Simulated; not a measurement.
# Sr2CuO3: the cost of one run

Computed with an electronic-structure code (DFT PBE+U (U_eff = 4 eV on Cu 3d), scalar-relativistic, plane waves, PAW, unless a step's input says otherwise).

**1. The starting structure**

It takes space group Immm (No. 71, orthorhombic). Conventional cell: a = 3.485 Å, b = 3.912 Å, c = 12.688 Å, α = 90.00°, β = 90.00°, γ = 90.00°. Around Sr (site symmetry mm2) lie 7 O at 2.52 to 2.62 Å. Cu (site symmetry mmm) is surrounded by 4 O at 1.95 to 1.96 Å. Around O (site symmetry mm2) lie 1 Cu at 1.95 Å and 5 Sr at 2.52 to 2.62 Å. O (site symmetry mmm) has 2 Cu at 1.96 Å and 4 Sr at 2.56 Å as nearest neighbours.

Structure file:

```cif
data_structure
_symmetry_space_group_name_H-M 'P 1'
_symmetry_Int_Tables_number 1
_cell_length_a 6.8636
_cell_length_b 6.8636
_cell_length_c 6.8636
_cell_angle_alpha 150.586
_cell_angle_beta 146.884
_cell_angle_gamma 44.874
_cell_volume 86.49
loop_
_atom_site_label
_atom_site_type_symbol
_atom_site_fract_x
_atom_site_fract_y
_atom_site_fract_z
_atom_site_occupancy
Sr1 Sr 0.14760 0.64760 0.50000 1
Sr2 Sr 0.85240 0.35240 0.50000 1
Cu1 Cu 0.50000 0.00000 0.50000 1
O1 O 0.34600 0.84600 0.50000 1
O2 O 0.65400 0.15400 0.50000 1
O3 O 0.00000 0.00000 0.00000 1
```

The moments start at Cu 1.00 μB.

**2. First run, at the start cell**

Contents of input.yaml:

```yaml
crystal:
  lattice:
    - [-1.7425, 1.956, 6.344]
    - [1.7425, -1.956, 6.344]
    - [1.7425, 1.956, -6.344]
  atoms:
    - { symbol: Sr, position: [0.1476, 0.6476, 0.5] }
    - { symbol: Sr, position: [0.8524, 0.3524, 0.5] }
    - { symbol: Cu, position: [0.5, 0.0, 0.5], spin: 1.0 }
    - { symbol: O, position: [0.346, 0.846, 0.5] }
    - { symbol: O, position: [0.654, 0.154, 0.5] }
    - { symbol: O, position: [0.0, 0.0, 0.0] }
basis:
  ecutwfc: 420
  ecutrho_ratio: 4
kpoints:
  mp_grid: { grid: [5, 5, 5] }
hamiltonian:
  xc: pbe
  hubbard: { sites: [{ species: Cu, l: d, u_eff: 4.0 }] }
scf:
  occupations: { method: gaussian, width: 0.05 }
output:
  forces: true
  stress: true
  eigenvalues: true
  populations: true
  hubbard: { sites: [{ species: Cu, l: d }] }
magnetization:
  spin_polarized: true
```

On the command line:

```bash
$ dft run input.yaml --threads 4 --pin off --max-ram 10240MiB --backend cpu --events-out ev --progress --plain --runs-dir out
```

**Question.** How long does this run take on 4 threads of Intel Xeon Platinum 8488C (Sapphire Rapids), shared host, and how much memory does it need?

About 6 s, with a peak of 0.6 GiB.
